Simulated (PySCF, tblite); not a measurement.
# C₄H₁₂Si: bond homolysis, part 2 of 4

tblite 0.8.0 and PySCF 2.14.0. Atoms count from 0.

### 9 Single point (C₃H₉Si radical): M06-2X/def2-TZVP

Geometry: PBE0-D3(BJ)/def2-SVP.

The job: settings as JSON, then the geometry in Å.

```
{"job": {"kind": "sp", "xc": "M06-2X", "basis": "def2-TZVP", "grid": 3}, "charge": 0, "multiplicity": 2}
C      1.402978    -0.804651     0.194463
Si    -0.031988     0.357910     0.038181
C     -1.695438    -0.521126     0.252938
C     -2.899331     0.407569     0.121445
H      1.880117    -1.031153     1.154359
H      1.817076    -1.351908    -0.659577
H     -0.004891     1.005871    -1.313287
H      0.077791     1.432280     1.077809
H     -1.745113    -1.333262    -0.492787
H     -1.689800    -1.017407     1.238704
H     -2.930687     0.893044    -0.867039
H     -2.876581     1.209702     0.876368
H     -3.849192    -0.135353     0.249596
```

The log of the run:

```text
coarse grid: 44200 points
cycle   1  E = -409.1078680075  dE =  5.174e-02  |g| = 1.901e-01  |ddm| = 1.670e+00
cycle   2  E = -409.1219162338  dE = -1.405e-02  |g| = 1.316e-01  |ddm| = 2.570e-01
cycle   3  E = -409.1306724289  dE = -8.756e-03  |g| = 3.431e-02  |ddm| = 1.089e-01
cycle   4  E = -409.1314696400  dE = -7.972e-04  |g| = 1.039e-02  |ddm| = 4.062e-02
cycle   5  E = -409.1315502038  dE = -8.056e-05  |g| = 4.226e-03  |ddm| = 1.086e-02
cycle   6  E = -409.1315698883  dE = -1.968e-05  |g| = 1.370e-03  |ddm| = 7.365e-03
cycle   7  E = -409.1315721676  dE = -2.279e-06  |g| = 2.989e-04  |ddm| = 2.558e-03
final grid: 149808 points
cycle   8  E = -409.1321308666  dE = -1.085e-05  |g| = 1.406e-03  |ddm| = 9.840e-03
cycle   9  E = -409.1321311849  dE = -3.183e-07  |g| = 1.143e-03  |ddm| = 1.863e-03
cycle  10  E = -409.1321318093  dE = -6.244e-07  |g| = 1.987e-04  |ddm| = 8.210e-04
cycle  11  E = -409.1321318345  dE = -2.522e-08  |g| = 6.563e-05  |ddm| = 1.894e-04
cycle  12  E = -409.1321318385  dE = -4.054e-09  |g| = 2.030e-05  |ddm| = 9.084e-05
converged SCF energy = -409.1321318385
```

Run time: 29 s. Hardware: 1 thread of Arm Neoverse V2, shared host; peak memory 0.85 GiB.

### 10 Geometry optimisation with GFN2-xTB

This step treats C₄H₁₁Si radical, labelled `[CH2]C[SiH2]CC` (the label fixes atoms and charge, not where charge and spin sit).

The job: settings as JSON, then the geometry in Å.

```
{"job": {"kind": "relax", "xc": "GFN2-xTB", "basis": "xTB"}, "charge": 0, "multiplicity": 2}
C      2.883200     0.076400    -0.009600
C      1.526100    -0.637400     0.143500
Si     0.035400     0.457800     0.024900
C     -1.587300    -0.491600     0.223700
C     -2.854800     0.334500     0.146800
H      2.927300     0.565800    -0.999700
H      3.725300    -0.596600     0.075200
H      1.505900    -1.139000     1.154300
H      1.446700    -1.456900    -0.585300
H      0.004800     1.132600    -1.316300
H      0.085500     1.547900     1.047900
H     -1.603300    -1.321900    -0.507600
H     -1.551200    -1.008600     1.242100
H     -2.919600     0.827100    -0.856900
H     -2.880000     1.151500     0.897100
H     -3.768400    -0.265000     0.290900
```

The log of the run:

```text
step      E/eV     max force
  0    -429.43864    2.841
  1    -429.69493    1.714
  2    -429.77680    0.904
  3    -429.82141    0.638
  4    -429.85652    0.453
  5    -429.87037    0.511
  6    -429.88283    0.481
  7    -429.89822    0.394
  8    -429.91089    0.301
  9    -429.91956    0.222
 10    -429.92550    0.238
 11    -429.92998    0.254
 12    -429.93309    0.141
 13    -429.93514    0.119
 14    -429.93714    0.153
 15    -429.94024    0.257
 16    -429.94456    0.282
 17    -429.94961    0.213
 18    -429.95542    0.231
 19    -429.96369    0.256
 20    -429.97354    0.398
 21    -429.97341    0.949
 22    -429.99220    0.384
 23    -429.99928    0.212
 24    -430.00718    0.371
 25    -430.01278    0.262
 26    -430.02242    0.294
 27    -430.03000    0.331
 28    -430.03860    0.227
 29    -430.03935    0.461
 30    -430.04674    0.297
 31    -430.05073    0.204
 32    -430.05864    0.161
 33    -430.06338    0.141
 34    -430.06862    0.165
 35    -430.07315    0.199
 36    -430.07677    0.285
 37    -430.08228    0.167
 38    -430.08506    0.110
 39    -430.08647    0.077
 40    -430.08703    0.071
 41    -430.08816    0.072
 42    -430.08903    0.062
 43    -430.08936    0.049
 44    -430.08959    0.052
 45    -430.08988    0.056
 46    -430.09020    0.055
 47    -430.09048    0.046
 48    -430.09066    0.031
 49    -430.09079    0.032
 50    -430.09091    0.032
 51    -430.09106    0.034
 52    -430.09120    0.036
 53    -430.09129    0.022
 54    -430.09134    0.017
 55    -430.09139    0.016
 56    -430.09145    0.024
 57    -430.09152    0.027
 58    -430.09160    0.024
 59    -430.09168    0.028
 60    -430.09177    0.028
 61    -430.09188    0.031
 62    -430.09201    0.032
 63    -430.09213    0.026
 64    -430.09224    0.027
 65    -430.09235    0.031
 66    -430.09247    0.033
 67    -430.09257    0.023
 68    -430.09263    0.018
 69    -430.09268    0.018
 70    -430.09275    0.027
 71    -430.09283    0.033
 72    -430.09291    0.025
 73    -430.09295    0.013
 74    -430.09298    0.014
 75    -430.09300    0.016
 76    -430.09304    0.025
 77    -430.09312    0.030
 78    -430.09320    0.025
 79    -430.09325    0.018
 80    -430.09327    0.012
 81    -430.09329    0.010
```

The steps of the relaxation: (not every step is listed)

```
step  energy from step 0 (eV)  largest force (eV/Å)
   0                   0.0000                2.8413
   1                  -0.2563                1.7137
   2                  -0.3382                0.9042
   3                  -0.3828                0.6381
   4                  -0.4179                0.4526
   5                  -0.4317                0.5107
   6                  -0.4442                0.4807
   7                  -0.4596                0.3937
   8                  -0.4722                0.3014
  14                  -0.4985                0.1533
  20                  -0.5349                0.3982
  26                  -0.5838                0.2942
  32                  -0.6200                0.1610
  38                  -0.6464                0.1096
  44                  -0.6509                0.0517
  50                  -0.6523                0.0315
  56                  -0.6528                0.0236
  62                  -0.6534                0.0318
  68                  -0.6540                0.0182
  74                  -0.6543                0.0142
  76                  -0.6544                0.0252
  77                  -0.6545                0.0301
  78                  -0.6546                0.0246
  79                  -0.6546                0.0175
  80                  -0.6546                0.0116
  81                  -0.6547                0.0100
```

Distances of close pairs at the start and the end, largest changes first:

| bond | before (Å) | after (Å) | change (Å) |
| --- | --- | --- | --- |
| C0–C1 | 1.541 | 1.453 | -0.088 |
| C1–Si2 | 1.854 | 1.940 | +0.086 |
| C3–H12 | 1.143 | 1.092 | -0.051 |
| C1–H7 | 1.129 | 1.089 | -0.039 |
| Si2–H9 | 1.502 | 1.467 | -0.035 |
| C0–H5 | 1.105 | 1.072 | -0.033 |
| C4–H13 | 1.120 | 1.087 | -0.033 |
| Si2–H10 | 1.496 | 1.467 | -0.029 |

The final coordinates are the input of the step that follows.

### 11 Harmonic vibrations with GFN2-xTB

The job: settings as JSON, then the geometry in Å.

```
{"job": {"kind": "ir", "xc": "GFN2-xTB", "basis": "xTB"}, "charge": 0, "multiplicity": 2}
C      2.766963    -0.060387    -0.188831
C      1.549229    -0.824562     0.021766
Si     0.055203     0.412636     0.017316
C     -1.586311    -0.524332     0.263516
C     -2.797628     0.396521     0.169603
H      3.072177     0.210637    -1.180439
H      3.256247     0.420759     0.635055
H      1.561499    -1.345503     0.978563
H      1.391333    -1.554451    -0.771824
H      0.045753     1.109797    -1.273396
H      0.249402     1.375755     1.107077
H     -1.686942    -1.315959    -0.481826
H     -1.594400    -1.017886     1.237415
H     -2.843792     0.868350    -0.808976
H     -2.740570     1.181857     0.919442
H     -3.722612    -0.156369     0.326301
```

The log of the run:

```text
mode    cm-1     km/mol
  1      56.6      0.18
  2      78.6      0.22
  3      99.5      2.08
  4     223.7      1.81
  5     226.3      0.54
  6     270.7      0.29
  7     278.8      2.49
  8     439.4     38.17
  9     479.5     83.15
 10     580.7      0.14
 11     653.2     32.85
 12     703.6     18.04
 13     722.7    261.37
 14     728.4     24.40
 15     752.3     81.05
 16     768.3    221.18
 17     930.8     20.88
 18     980.0     15.50
 19    1019.5     14.02
 20    1075.9     19.78
 21    1143.6     17.39
 22    1170.7      6.92
 23    1208.0      0.36
 24    1241.3      3.17
 25    1288.2      2.16
 26    1410.4      2.27
 27    1419.6      0.19
 28    1462.2      0.49
 29    1480.5      0.70
 30    1512.2      1.52
 31    1513.3      3.02
 32    2227.2    443.08
 33    2236.1    150.52
 34    2962.3     29.49
 35    2969.0     21.66
 36    2975.0     50.03
 37    2977.3     41.64
 38    3012.5     54.51
 39    3032.3     54.54
 40    3039.2     30.08
 41    3133.3     26.98
 42    3170.5     50.58
ZPE 344.842  H(298)-E 370.156  G(298)-E 259.329 kJ/mol  S 371.72 J/(mol K)
```

Which atoms move in the most intense modes:

| cm⁻¹ | km/mol | atoms |
| --- | --- | --- |
| 480 | 83.2 | H5 40 %, H6 38 %, C0 20 % |
| 723 | 261.4 | H9 35 %, Si2 25 %, H10 23 % |
| 752 | 81.0 | H8 18 %, H7 18 % |
| 768 | 221.2 | H9 47 %, H10 46 % |
| 2227 | 443.1 | H10 62 %, H9 34 % |
| 2236 | 150.5 | H9 63 %, H10 35 % |
| 3012 | 54.5 | H15 88 % |
| 3032 | 54.5 | H13 50 %, H14 40 % |

### 12 Geometry optimisation at PBE0-D3(BJ)/def2-SVP

This step treats C₄H₁₁Si radical, labelled `[CH2]C[SiH2]CC` (the label fixes atoms and charge, not where charge and spin sit).

The job, as its differences from that of step 11:

```diff
@@ -1,2 +1,2 @@
-{"job": {"kind": "ir", "xc": "GFN2-xTB", "basis": "xTB"}, "charge": 0, "multiplicity": 2}
+{"job": {"xc": "PBE0", "basis": "def2-SVP", "d3": "d3bj", "grid": 1, "kind": "geom"}, "charge": 0, "multiplicity": 2}
 C      2.766963    -0.060387    -0.188831
```

The log of the run:

```text
step   0  E = -447.96494444  max force = 0.029798
step   1  E = -447.96844539  max force = 0.005690
step   2  E = -447.96866007  max force = 0.002236
step   3  E = -447.96870582  max force = 0.000679
step   4  E = -447.96871374  max force = 0.000205
optimisation converged
```

Wall time 42 s (1 thread of Arm Neoverse V2, shared host).

Along the way:

```csv
step,energy from step 0 (eV),largest force component (eV/Å)
0,0.0000,1.5323
1,-0.0953,0.2926
2,-0.1011,0.1150
3,-0.1024,0.0349
4,-0.1026,0.0105
```

Distances of close pairs at the start and the end, largest changes first:

```csv
bond,before (Å),after (Å),change (Å)
C1–Si2,1.940,1.907,-0.033
Si2–H9,1.467,1.498,+0.031
Si2–H10,1.467,1.498,+0.031
C0–C1,1.453,1.477,+0.024
C0–H6,1.072,1.092,+0.020
C0–H5,1.072,1.093,+0.020
Si2–C3,1.906,1.889,-0.017
C1–H8,1.090,1.104,+0.015
```

The end geometry stands in the next job.

| at the end point | value |
| --- | --- |
| rotational constants (GHz, main isotopes) | 13.437, 1.569, 1.482 |
| dipole moment (D) | 0.96 |
| ⟨S²⟩ | 0.755 |

### 13 Single point (C₄H₁₁Si radical, [CH2]C[SiH2]CC): M06-2X/def2-TZVP

Geometry: PBE0-D3(BJ)/def2-SVP.

The job: settings as JSON, then the geometry in Å.

```
{"job": {"kind": "sp", "xc": "M06-2X", "basis": "def2-TZVP", "grid": 3}, "charge": 0, "multiplicity": 2}
C      2.810660    -0.027611    -0.161169
C      1.550281    -0.770190     0.041976
Si     0.042247     0.396159    -0.012383
C     -1.580963    -0.535243     0.244918
C     -2.823264     0.349414     0.177149
H      3.154014     0.220830    -1.168151
H      3.316013     0.454043     0.679113
H      1.525775    -1.286531     1.017449
H      1.389457    -1.534126    -0.739095
H      0.018152     1.093329    -1.338372
H      0.197300     1.441108     1.050057
H     -1.634535    -1.335734    -0.513845
H     -1.524012    -1.049483     1.220427
H     -2.911799     0.846764    -0.801758
H     -2.798065     1.141879     0.942005
H     -3.747609    -0.228412     0.335443
```

The log of the run:

```text
coarse grid: 54328 points
cycle   1  E = -448.4069741667  dE =  2.273e-01  |g| = 2.208e-01  |ddm| = 1.881e+00
cycle   2  E = -448.4238139150  dE = -1.684e-02  |g| = 1.605e-01  |ddm| = 3.313e-01
cycle   3  E = -448.4368463359  dE = -1.303e-02  |g| = 3.314e-02  |ddm| = 1.395e-01
cycle   4  E = -448.4377453797  dE = -8.990e-04  |g| = 8.589e-03  |ddm| = 4.943e-02
cycle   5  E = -448.4378304485  dE = -8.507e-05  |g| = 5.099e-03  |ddm| = 1.438e-02
cycle   6  E = -448.4378573010  dE = -2.685e-05  |g| = 1.755e-03  |ddm| = 9.860e-03
cycle   7  E = -448.4378607265  dE = -3.425e-06  |g| = 3.908e-04  |ddm| = 3.476e-03
final grid: 183544 points
cycle   8  E = -448.4384751985  dE = -1.378e-05  |g| = 1.405e-03  |ddm| = 1.171e-02
cycle   9  E = -448.4384756370  dE = -4.385e-07  |g| = 1.057e-03  |ddm| = 1.935e-03
cycle  10  E = -448.4384761569  dE = -5.199e-07  |g| = 1.910e-04  |ddm| = 7.758e-04
cycle  11  E = -448.4384761817  dE = -2.484e-08  |g| = 6.050e-05  |ddm| = 2.017e-04
cycle  12  E = -448.4384761848  dE = -3.081e-09  |g| = 2.140e-05  |ddm| = 9.101e-05
converged SCF energy = -448.4384761848
```

Run time: 49 s. Hardware: 1 thread of Arm Neoverse V2, shared host; peak memory 0.93 GiB.

### 14 Optimising the geometry with GFN2-xTB

This step treats C2H7Si radical, labelled `CC[SiH2]` (the label fixes atoms and charge, not where charge and spin sit).

The job: settings as JSON, then the geometry in Å.

```
{"job": {"kind": "relax", "xc": "GFN2-xTB", "basis": "xTB"}, "charge": 0, "multiplicity": 2}
Si     0.034100     0.459300     0.016400
C     -1.595600    -0.497500     0.221300
C     -2.834100     0.330800     0.138600
H      0.011700     1.149900    -1.342200
H      0.089200     1.548000     1.066100
H     -1.605900    -1.316900    -0.516300
H     -1.539600    -1.005100     1.214500
H     -2.915600     0.838000    -0.843000
H     -2.863600     1.127800     0.895300
H     -3.771400    -0.269600     0.275200
```

The log of the run:

```text
step      E/eV     max force
  0    -258.55388    1.665
  1    -258.64744    1.032
  2    -258.67687    0.584
  3    -258.68982    0.346
  4    -258.69499    0.244
  5    -258.69935    0.175
  6    -258.70161    0.189
  7    -258.70312    0.124
  8    -258.70372    0.082
  9    -258.70405    0.055
 10    -258.70424    0.037
 11    -258.70436    0.028
 12    -258.70446    0.028
 13    -258.70456    0.033
 14    -258.70467    0.039
 15    -258.70481    0.031
 16    -258.70496    0.039
 17    -258.70509    0.040
 18    -258.70517    0.028
 19    -258.70522    0.019
 20    -258.70527    0.022
 21    -258.70534    0.030
 22    -258.70542    0.030
 23    -258.70547    0.019
 24    -258.70550    0.017
 25    -258.70552    0.016
 26    -258.70554    0.014
 27    -258.70556    0.012
 28    -258.70556    0.006
```

Step by step:

```
step  energy from step 0 (eV)  largest force (eV/Å)
   0                   0.0000                1.6650
   1                  -0.0936                1.0315
   2                  -0.1230                0.5845
   3                  -0.1359                0.3460
   4                  -0.1411                0.2437
   5                  -0.1455                0.1753
   6                  -0.1477                0.1889
   7                  -0.1492                0.1243
   8                  -0.1498                0.0823
   9                  -0.1502                0.0548
  10                  -0.1504                0.0374
  11                  -0.1505                0.0280
  12                  -0.1506                0.0275
  13                  -0.1507                0.0333
  14                  -0.1508                0.0386
  15                  -0.1509                0.0309
  16                  -0.1511                0.0393
  17                  -0.1512                0.0396
  18                  -0.1513                0.0280
  19                  -0.1513                0.0194
  20                  -0.1514                0.0216
  21                  -0.1515                0.0297
  22                  -0.1515                0.0299
  23                  -0.1516                0.0193
  24                  -0.1516                0.0175
  25                  -0.1516                0.0158
  26                  -0.1517                0.0142
  27                  -0.1517                0.0117
  28                  -0.1517                0.0062
```

Close pairs (by a distance rule), those that changed most:

```csv
bond,before (Å),after (Å),change (Å)
Si0–H3,1.524,1.459,-0.066
Si0–H4,1.513,1.459,-0.055
C1–C2,1.492,1.527,+0.035
C2–H9,1.121,1.090,-0.032
C1–H6,1.117,1.092,-0.025
C2–H7,1.108,1.088,-0.019
C2–H8,1.099,1.088,-0.011
C1–H5,1.103,1.092,-0.011
```

The final coordinates are the input of the step that follows.

### 15 Vibrational analysis with GFN2-xTB

The job: settings as JSON, then the geometry in Å.

```
{"job": {"kind": "ir", "xc": "GFN2-xTB", "basis": "xTB"}, "charge": 0, "multiplicity": 2}
Si    -0.025808     0.543921     0.002830
C     -1.589201    -0.508337     0.235814
C     -2.859748     0.333044     0.136125
H      0.067760     1.128350    -1.330219
H      0.156665     1.534094     1.058176
H     -1.627859    -1.298687    -0.516687
H     -1.569278    -1.006298     1.207357
H     -2.928027     0.813327    -0.838222
H     -2.868393     1.110058     0.898270
H     -3.746828    -0.284782     0.272457
```

The log of the run:

```text
mode    cm-1     km/mol
  1     122.1      0.23
  2     229.8      0.14
  3     260.2      0.15
  4     485.7     28.82
  5     537.9     55.72
  6     712.7      5.44
  7     738.8     50.75
  8     761.5    247.22
  9     986.7     14.34
 10    1019.3      5.74
 11    1060.2     16.21
 12    1243.9      2.62
 13    1289.7      0.30
 14    1418.5      0.47
 15    1484.9      0.41
 16    1511.8      0.41
 17    1516.4      4.01
 18    2285.5    125.72
 19    2298.4    564.07
 20    2962.6     41.29
 21    2977.9     24.18
 22    3002.8     60.95
 23    3019.8     58.97
 24    3027.4     20.86
ZPE 209.074  H(298)-E 225.708  G(298)-E 135.529 kJ/mol  S 302.46 J/(mol K)
```

The strongest bands and the atoms that carry them (share of the mass-weighted mode):

```csv
cm⁻¹,km/mol,atoms
538,55.7,"H3 39 %, H4 39 %, Si0 18 %"
739,50.8,"H6 27 %, H5 27 %, C1 18 %"
762,247.2,"H3 42 %, H4 42 %, Si0 11 %"
2286,125.7,"H4 52 %, H3 46 %"
2298,564.1,"H3 50 %, H4 45 %"
2963,41.3,"H5 47 %, H6 43 %"
3003,61.0,H9 84 %
3020,59.0,"H8 45 %, H7 45 %"
```

(Continued in part 3 of 4.)
